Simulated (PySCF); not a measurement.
# ThH₂: relaxation and vibrations of the singlet

Where does singlet ThH₂ go from a linear start, is the end point a minimum, and what are its modes, charges and moments?

The runs use PySCF 2.14.0; B3LYP, basis Th Stuttgart RSC 1997 with ECP60, H def2-TZVP, scalar-relativistic core potentials, no spin–orbit coupling, density fitting.

### Step 1. Starting geometry

3 atoms, charge 0, spin multiplicity 1.

Bond lengths: Th1–H2 2.070 Å, Th1–H3 2.070 Å. Angles: H2–Th1–H3 180.0°.

```xyz
3
charge 0 multiplicity 1
Th    0.0000    0.0000    0.0000
H     0.0000    0.0000    2.0700
H     0.0000    0.0000   -2.0700
```

### Step 2. The SCF at the typed geometry

One driver script runs all steps and calls PySCF; scf.py shows how it sets up the SCF of each step. The optimiser is the driver's own. After this first run the driver tries any further starts and a stability analysis.

File scf.py:

```python
from pyscf import gto, scf, dft
mol = gto.M(atom='''
Th     0.000000     0.000000     0.000000
H      0.000000     0.000000     2.070000
H      0.000000     0.000000    -2.070000''',
    basis={'Th': 'Stuttgart RSC 1997', 'H': 'def2-TZVP'},
    ecp={'Th': 'Stuttgart RSC 1997'},
    charge=0, spin=0)
mf = dft.RKS(mol, xc='B3LYP')
mf.grids.atom_grid = (50, 194)
mf.grids.prune = None
aux = {'Th': 'AutoAux', 'H': 'def2-universal-JKFIT'}  # AutoAux: made from the orbital basis by basis_set_exchange (get_aux=1)
mf = mf.density_fit(auxbasis=aux)
mf.conv_tol = 1e-08
mf.diis_space = 10
mf.max_cycle = 60
mf.verbose = 4
# dm0: spherical densities of the free atoms in this basis, scaled to the electron count
mf.diis, mf.max_cycle = scf.ADIIS(), 15
mf.kernel(dm0)
mf.diis, mf.max_cycle = True, 60
mf.kernel(mf.make_rdm1())
```

Run with:

```
$ OMP_NUM_THREADS=2 python axn.py task.json out
```

The program printed, cut to the lines that bear on the results:

```text
[... the frontier levels of the middle cycles are left out ...]
init E= -408.526084976749
  HOMO = -0.158675081441844  LUMO = -0.11764354091123  gap/eV = 1.11653
cycle= 1 E= -408.745525607076  delta_E= -0.219  |g|= 0.241  |ddm|=  3.8
  HOMO = -0.195273413785428  LUMO = -0.124884903017661  gap/eV = 1.91537
cycle= 2 E= -408.748833331742  delta_E= -0.00331  |g|= 0.272  |ddm|= 1.75
  HOMO = -0.167064578320637  LUMO = -0.0860743432373199  gap/eV = 2.20386
cycle= 3 E= -408.769446786211  delta_E= -0.0206  |g|= 0.141  |ddm|= 1.13
cycle= 4 E= -408.770355454373  delta_E= -0.000909  |g|= 0.121  |ddm|= 1.17
cycle= 5 E= -408.773311382829  delta_E= -0.00296  |g|= 0.0106  |ddm|= 0.57
cycle= 6 E= -408.773276314487  delta_E= 3.51e-05  |g|= 0.0165  |ddm|= 0.0855
cycle= 7 E= -408.773339931794  delta_E= -6.36e-05  |g|= 0.00242  |ddm|= 0.0498
cycle= 8 E= -408.773338151055  delta_E= 1.78e-06  |g|= 0.00374  |ddm|= 0.02
cycle= 9 E= -408.773341397948  delta_E= -3.25e-06  |g|= 0.000557  |ddm|= 0.0113
cycle= 10 E= -408.773341303167  delta_E= 9.48e-08  |g|= 0.000861  |ddm|= 0.00464
cycle= 11 E= -408.773341474124  delta_E= -1.71e-07  |g|= 0.000134  |ddm|= 0.00259
cycle= 12 E= -408.773341468749  delta_E= 5.38e-09  |g|= 0.000206  |ddm|= 0.00113
cycle= 13 E= -408.773341478716  delta_E= -9.97e-09  |g|= 8.87e-06  |ddm|= 0.000706
Extra cycle  E= -408.773341478692  delta_E= 2.4e-11  |g|= 1.42e-05  |ddm|= 6.72e-05
converged SCF energy = -408.773341478692
init E= -408.773341478692
cycle= 1 E= -408.77334147863  delta_E= 6.17e-11  |g|= 2.17e-05  |ddm|= 0.000123
  HOMO = -0.175331277522515  LUMO = -0.0967925949026616  gap/eV = 2.13715
Extra cycle  E= -408.773341478497  delta_E= 1.33e-10  |g|= 3.25e-05  |ddm|= 0.000195
converged SCF energy = -408.773341478497
```

This step, with its further starts and checks, needed 12 s of wall time on 2 threads of Arm Neoverse V2, shared host.

The starts that the driver tried:

```
                      start  energy (Eh)
    the minimal-basis guess  -408.773341
a thermally smeared density  -408.773341
      a smeared PBE density  -408.773341
```

No lower closed-shell solution turned up from the other starts or in the test of internal stability.

### Step 3. Relaxation: linear start, singlet

The program finds D∞h symmetry in the start, which this walk keeps. Threshold on the gradient: 0.0003 Eh/bohr, with a further test on the energy change.

scf.py: that of step 2 with these lines changed.

```diff
@@ -18,5 +18 @@
-# dm0: spherical densities of the free atoms in this basis, scaled to the electron count
-mf.diis, mf.max_cycle = scf.ADIIS(), 15
-mf.kernel(dm0)
-mf.diis, mf.max_cycle = True, 60
-mf.kernel(mf.make_rdm1())
+mf.kernel()
```

Steps of the walk:

```
step  energy (Eh)  change (kJ/mol)  largest symmetric gradient (Eh/bohr)
   0  -408.773341             0.00                               0.00224
   1  -408.773375            -0.09                               0.00144
   2  -408.773399            -0.15                               0.00003
```

The walk took 6.8 s.

Positions (Å) and forces (eV/Å) along the way:

```
step 0
Th   0.000   0.000   0.000   0.000   0.000   0.000
H    0.000   0.000   2.070   0.000   0.000   0.115
H    0.000   0.000  -2.070   0.000   0.000  -0.115
step 1
Th   0.000   0.000   0.000   0.000   0.000   0.000
H    0.000   0.000   2.075   0.000   0.000   0.074
H    0.000   0.000  -2.075   0.000   0.000  -0.074
step 2
Th   0.000   0.000   0.000   0.000   0.000   0.000
H    0.000   0.000   2.084   0.000   0.000   0.002
H    0.000   0.000  -2.084   0.000   0.000  -0.002
```

End point (D∞h, 2 steps, 0.2 kJ/mol gained): Th–H 2.084 Å (×2); H–Th–H 180.0°.

### Step 4. Frequencies

On the finer grid the gradient is checked again; gradients at displacements of ±0.02 bohr then give force constants and infrared intensities.

scf.py: that of step 3 with these lines changed.

```diff
@@ -4,2 +4,2 @@
-H      0.000000     0.000000     2.070000
-H      0.000000     0.000000    -2.070000''',
+H     -0.000000     0.000000     2.083585
+H      0.000000     0.000000    -2.083585''',
@@ -10 +10 @@
-mf.grids.atom_grid = (50, 194)
+mf.grids.atom_grid = (75, 302)
@@ -14 +14 @@
-mf.conv_tol = 1e-08
+mf.conv_tol = 1e-10
```

The driver hands on the density of the step before, so the log starts near convergence.

SCF at the final geometry:

```text
init E= -408.773419256688
  HOMO = -0.175835214659475  LUMO = -0.0975813841552472  gap/eV = 2.12940
cycle= 1 E= -408.773419256687  delta_E= 8.53e-13  |g|= 8.08e-07  |ddm|= 5.89e-06
  HOMO = -0.175835078904045  LUMO = -0.0975812020561532  gap/eV = 2.12940
Extra cycle  E= -408.773419256687  delta_E= -4.55e-13  |g|= 1.18e-06  |ddm|= 7.48e-06
converged SCF energy = -408.773419256687
```

The whole step took 21 s.

Geometry: D∞h; Th–H 2.084 Å (×2); H–Th–H 180.0°.

Modes, for the most abundant isotopes:

| symmetry | ω (cm⁻¹) | IR (km/mol) | type |
| --- | --- | --- | --- |
| πu | 554i | 292 | bend |
| σu+ | 1367 | 863 | stretch |
| σg+ | 1489 | 0.0 | stretch |

2 modes are imaginary, the largest at 554i cm⁻¹: a saddle point, not a minimum.

Properties at this point:

- Dipole moment: 0.00 D
- Highest occupied level: -4.78 eV
- Lowest empty level: -2.66 eV
- Rotational constants: 1.926 cm⁻¹
- Zero-point energy (real modes): 17.1 kJ/mol
- Principal polarisabilities: 92.0, 126.7, 126.7 bohr³
- Principal traceless quadrupole moments about the centre of mass: -11.47, 5.73, 5.73 D Å

Charges (e) and bond orders:

| atom | Mulliken | Löwdin | polar tensor | Mayer order to Th1 |
| --- | --- | --- | --- | --- |
| Th1 | 0.39 | 0.36 | 0.81 | – |
| H2,3 | -0.19 | -0.18 | -0.40 | 0.97 |

Mulliken populations on Th1 (outside its core potential): s 5.62, p 12.29, d 11.24, f 0.48.

### Step 5. Leaving the saddle point

The start is the last point, displaced along its most imaginary mode.

The program finds C2v symmetry in the start, which this walk keeps. Threshold on the gradient: 0.0003 Eh/bohr, with a further test on the energy change.

scf.py: that of step 4 with these lines changed.

```diff
@@ -3,3 +3,3 @@
-Th     0.000000     0.000000     0.000000
-H     -0.000000     0.000000     2.083585
-H      0.000000     0.000000    -2.083585''',
+Th    -0.001042    -0.000000     0.000000
+H      0.120000     0.000000     2.083585
+H      0.120000     0.000000    -2.083585''',
@@ -10 +10 @@
-mf.grids.atom_grid = (75, 302)
+mf.grids.atom_grid = (50, 194)
@@ -14 +14 @@
-mf.conv_tol = 1e-10
+mf.conv_tol = 1e-08
```

Steps of the walk:

```
step  energy (Eh)  change (kJ/mol)  largest symmetric gradient (Eh/bohr)
   0  -408.773995             0.00                               0.00500
   1  -408.774527            -1.39                               0.00668
   2  -408.775441            -3.80                               0.00846
   3  -408.776867            -7.54                               0.00981
   4  -408.778766           -12.53                               0.01002
   5  -408.780840           -17.97                               0.00878
   6  -408.785011           -28.92                               0.01543
   7  -408.786494           -32.82                               0.01104
   8  -408.788241           -37.40                               0.00463
   9  -408.789130           -39.74                               0.00194
  10  -408.789176           -39.86                               0.00004
```

The walk took 27 s.

After 10 steps and 39.9 kJ/mol it ends at C2v: Th–H 2.018 Å (×2); H–Th–H 125.2°.

### Step 6. Hessian and properties

As before: finer grid, then central differences.

scf.py: that of step 5 with these lines changed.

```diff
@@ -3,3 +3,3 @@
-Th    -0.001042    -0.000000     0.000000
-H      0.120000     0.000000     2.083585
-H      0.120000     0.000000    -2.083585''',
+Th    -0.007992    -0.000000     0.000000
+H      0.920060     0.000000     1.791439
+H      0.920060     0.000000    -1.791439''',
@@ -10 +10 @@
-mf.grids.atom_grid = (50, 194)
+mf.grids.atom_grid = (75, 302)
@@ -14 +14 @@
-mf.conv_tol = 1e-08
+mf.conv_tol = 1e-10
```

SCF at the final geometry:

```text
init E= -408.78919381418
  HOMO = -0.16261293835556  LUMO = -0.0889062315443037  gap/eV = 2.00566
cycle= 1 E= -408.78919381418  delta_E= 1.14e-13  |g|= 7.4e-06  |ddm|= 1.69e-05
  HOMO = -0.162613185782199  LUMO = -0.0889067866471147  gap/eV = 2.00565
Extra cycle  E= -408.789193814166  delta_E= 1.44e-11  |g|= 1.23e-05  |ddm|= 2.51e-05
converged SCF energy = -408.789193814166
```

The whole step needed 28 s of wall time on 2 threads of Arm Neoverse V2, shared host.

Geometry: C2v; Th–H 2.018 Å (×2); H–Th–H 125.2°.

Modes, for the most abundant isotopes:

```
symmetry  ω (cm⁻¹)  IR (km/mol)     type
      a1       558          6.2     bend
      b2      1514          539  stretch
      a1      1559         81.5  stretch
```

Every mode is real; the point is a minimum.

Constants and moments:

| Quantity | Value |
| --- | --- |
| Dipole moment | 1.42 D |
| Highest occupied level | -4.42 eV |
| Lowest empty level | -2.42 eV |
| Rotational constants | 9.795, 2.606, 2.058 cm⁻¹ |
| Zero-point energy | 21.7 kJ/mol |
| Principal polarisabilities | 94.9, 124.3, 136.0 bohr³ |
| Principal traceless quadrupole moments about the centre of mass | -2.11, 0.93, 1.18 D Å |
| Entropy at 298.15 K and 1 bar | 240.7 J/(mol K) |
| Heat capacity Cp at 298.15 K | 38.5 J/(mol K) |
| Enthalpy at 298.15 K above 0 K | 10.42 kJ/mol |
| Rotational symmetry number | 2 |

Charges (e) and bond orders:

```csv
atom,Mulliken,Löwdin,polar tensor,Mayer order to Th1
Th1,0.34,0.29,0.54,–
"H2,3",-0.17,-0.15,-0.27,0.97
```

Mulliken populations on Th1 (outside its core potential): s 5.57, p 12.14, d 11.69, f 0.26.

### Step 7. A spin-polarised start

A stability analysis found the closed shell of the lowest minimum unstable towards spin polarisation, so the unrestricted solution is followed.

The program finds C2v symmetry in the start, which may break. Threshold on the gradient: 0.0003 Eh/bohr, with a further test on the energy change.

scf.py: that of step 6 with these lines changed.

```diff
@@ -9,2 +9,2 @@
-mf = dft.RKS(mol, xc='B3LYP')
-mf.grids.atom_grid = (75, 302)
+mf = dft.UKS(mol, xc='B3LYP')
+mf.grids.atom_grid = (50, 194)
@@ -14 +14 @@
-mf.conv_tol = 1e-10
+mf.conv_tol = 1e-08
```

The optimiser's trace:

```
step  energy (Eh)  change (kJ/mol)  largest gradient (Eh/bohr)
   0  -408.791505             0.00                     0.00391
   1  -408.791579            -0.19                     0.00249
   2  -408.791628            -0.32                     0.00006
```

The walk took 8.9 s.

After 2 steps and 0.3 kJ/mol it ends at C2v: Th–H 2.032 Å (×2); H–Th–H 123.2°.

### Step 8. Hessian and properties

As before: finer grid, then central differences.

scf.py: that of step 7 with these lines changed.

```diff
@@ -3,3 +3,3 @@
-Th    -0.007992    -0.000000     0.000000
-H      0.920060     0.000000     1.791439
-H      0.920060     0.000000    -1.791439''',
+Th    -0.008883    -0.000000     0.000000
+H      0.957754     0.000000     1.787390
+H      0.957754     0.000000    -1.787390''',
@@ -10 +10 @@
-mf.grids.atom_grid = (50, 194)
+mf.grids.atom_grid = (75, 302)
@@ -14 +14 @@
-mf.conv_tol = 1e-08
+mf.conv_tol = 1e-10
```

SCF at the final geometry:

```text
init E= -408.791666540543
[... the frontier-level lines of each cycle are left out ...]
cycle= 1 E= -408.791666540549  delta_E= -5.85e-12  |g|= 3.99e-06  |ddm|= 1.36e-05
Extra cycle  E= -408.791666540548  delta_E= 6.82e-13  |g|= 6.12e-06  |ddm|= 1.47e-05
converged SCF energy = -408.791666540548  <S^2> = 0.56041936  2S+1 = 1.8004659
```

The whole step took 56 s.

Geometry: C2v; Th–H 2.032 Å (×2); H–Th–H 123.2°.

Modes, for the most abundant isotopes:

```json
{"ω (cm⁻¹)": "536", "IR (km/mol)": "13.6", "type": "bend"}
{"ω (cm⁻¹)": "1494", "IR (km/mol)": "608", "type": "stretch"}
{"ω (cm⁻¹)": "1514", "IR (km/mol)": "124", "type": "stretch"}
```

All wavenumbers are real: a minimum.

Here the density breaks the symmetry of the frame, and no labels are given.

Constants and moments:

```yaml
Dipole_moment: 1.60 D
Highest_occupied_level: -4.46 eV
Lowest_empty_level: -2.18 eV
Rotational_constants: 9.028, 2.618, 2.029 cm⁻¹
Zero-point_energy: 21.2 kJ/mol
Principal_polarisabilities: 92.2, 123.3, 134.0 bohr³
Principal_traceless_quadrupole_moments_about_the_centre_of_mass: -2.79, 0.71, 2.08 D Å
Entropy_at_298.15_K_and_1_bar: 241.3 J/(mol K)
Heat_capacity_Cp_at_298.15_K: 38.8 J/(mol K)
Enthalpy_at_298.15_K_above_0_K: 10.46 kJ/mol
Rotational_symmetry_number: 2
Spin_squared_⟨S²⟩: 0.560
```

Charges (e) and bond orders:

| atom | Mulliken | Löwdin | polar tensor | spin (Mulliken) | Mayer order to Th1 |
| --- | --- | --- | --- | --- | --- |
| Th1 | 0.35 | 0.29 | 0.60 | 0.00 | – |
| H2,3 | -0.18 | -0.14 | -0.30 | 0.00 | 0.96 |

Outer orbital energies (eV). α occupied: -95.19, -47.80, -24.39, -24.25, -24.06, -8.19, -7.20, -4.46; empty: -2.18, -2.07, -2.06, -1.65. β occupied: -95.19, -47.80, -24.39, -24.25, -24.06, -8.19, -7.20, -4.46; empty: -2.18, -2.07, -2.06, -1.65.

Mulliken populations on Th1 (outside its core potential): s 5.36, p 12.15, d 11.90, f 0.24.

### Step 9. The points found, side by side

| spin | group | bonds | imaginary modes (cm⁻¹) | ΔE (kJ/mol) | with zero-point energy |
| --- | --- | --- | --- | --- | --- |
| broken-symmetry (Ms = 0) | C2v (density of lower symmetry) | Th–H 2.032 Å (×2) | none | 0.0 | 0.0 |
| singlet | C2v | Th–H 2.018 Å (×2) | none | 6.5 | 7.0 |
| singlet | D∞h | Th–H 2.084 Å (×2) | 554i, 554i | 47.9 | – |

### Step 10. Outcome

| quantity | value |
| --- | --- |
| minimum | broken-symmetry (Ms = 0), C2v |
| geometry | Th–H 2.032 Å (×2); H–Th–H 123.2° |
| wavenumbers (cm⁻¹) | 536, 1494, 1514 |
| dipole moment | 1.60 D |
| highest occupied, lowest empty level (either spin) | -4.46, -2.18 eV |
| polar-tensor charge of Th1 | +0.60 e |
| zero-point energy | 21.2 kJ/mol |
| entropy at 298.15 K | 241.3 J/(mol K) |
| ⟨S²⟩ | 0.560 |

From D∞h at the start the molecule goes to a C2v minimum, after a stop at a second-order saddle point 47.9 kJ/mol higher, from which it was pushed off along an imaginary mode. The determinant is spin-contaminated (⟨S²⟩ = 0.56 against 0.00), so it is no pure spin state. In the infrared the band at 1494 cm⁻¹ (stretch) leads. Other starts or spin states, not run here, may lie lower. The determinant is spin-contaminated (⟨S²⟩ = 0.56, pure value 0.00). The SCF density has lower symmetry than the nuclear frame. Spin–orbit coupling, left out here, can matter for elements this heavy.

The search up to here needed 2.7 min of wall time on 2 threads of Arm Neoverse V2, shared host.
